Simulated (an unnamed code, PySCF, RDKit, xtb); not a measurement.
**C2HFZn: from the formula to a structure**

Given the formula C2HFZn and nothing else, which arrangement of the atoms is the most stable in the gas at 298.15 K, and what are its properties?

The funnel: GFN2-xTB relaxations, single points with a density functional, relaxations at PBE0-D3(BJ)/pcseg-1, harmonic vibrations, and a last energy at a higher level. All values are calculated.

4 further runs of the same task are left out: 4 set aside as unsound or not needed.

### Step 1. Drawing up candidates

A program enumerates the bonding patterns with one Lewis structure each (two rings at most, one unusual centre or charged pair), with their diastereomers. O–O, O–halogen and N–halogen bonds and N–N–N chains are not drawn. That gives 10 candidates.

```
label               SMILES     spin
 c001      [C]=[CH][Zn][F]  triplet
 c036          FC#[C][ZnH]  singlet
 c158     F[C@@H]1[C][Zn]1  triplet
 c163      [C]=[C](F)[ZnH]  triplet
 c246  [F][Zn-]1[C+]=[CH]1  singlet
 c275      F[C]1=[CH][Zn]1  singlet
 c553         C#[C][Zn][F]  singlet
 c645     F[C@@H]1[C][Zn]1  singlet
 c800      [C]=[CH][Zn][F]  singlet
 c830      [C]=[C](F)[ZnH]  singlet
```

Candidates are built by distance geometry, with a force field where one applies, in up to four conformers (letters a to d). 10 starts with atoms placed at random are added, to find patterns that the rules miss.

**Question.** With final energies at CCSD(T)/def2-TZVP, which structure will this search put lowest in free energy, and by what margin?

| quantity | value |
| --- | --- |
| lowest structure found | C#[C][Zn][F], singlet, C∞v |
| next finalist | FC#[C][ZnH], singlet, 47.8 kcal/mol higher in G |
| share at equilibrium, among the finalists | 100.0 % |
| harmonic wavenumbers, lowest and highest (PBE0-D3(BJ)/pcseg-1) | 113 and 3479 cm⁻¹ |
| rotational constants, same geometry | 0.07577 cm⁻¹ |
| dipole moment (PBE0/def2-TZVPD) | 2.36 D |
| HOMO energy (PBE0/def2-TZVPD) | -8.48 eV |
| LUMO energy (PBE0/def2-TZVPD) | -0.89 eV |
| HOMO–LUMO gap (PBE0/def2-TZVPD) | 7.59 eV |
| lowest excitation (TD-CAM-B3LYP/def2-SVPD) | 5.70 eV (f = 0.000) |
| lowest triplet excitation, same level, Tamm-Dancoff | 4.79 eV |
| vertical ionisation energy | 10.89 eV |
| vertical electron affinity | -0.45 eV (unbound: the value depends on the basis) |
| vertical triplet less singlet | +4.92 eV |

The lowest structure found is `C#[C][Zn][F]`. The margin of 47.8 kcal/mol over the next finalist is beyond the usual error of the last level; it says nothing of structures that weren't ranked. GFN2-xTB, HF/STO-3G, r2SCAN-D4/def2-SVP, PBE0-D3(BJ)/pcseg-1, HF/def2-TZVP and MP2/def2-TZVP already put its bonding pattern lowest among the structures in one piece. Lowest found is not proven lowest: the search is finite, and each finalist counts with one conformer. The lowest isomer need not be the one that is made and kept in a bottle, which depends on barriers.

One program was a development build of the unnamed code.
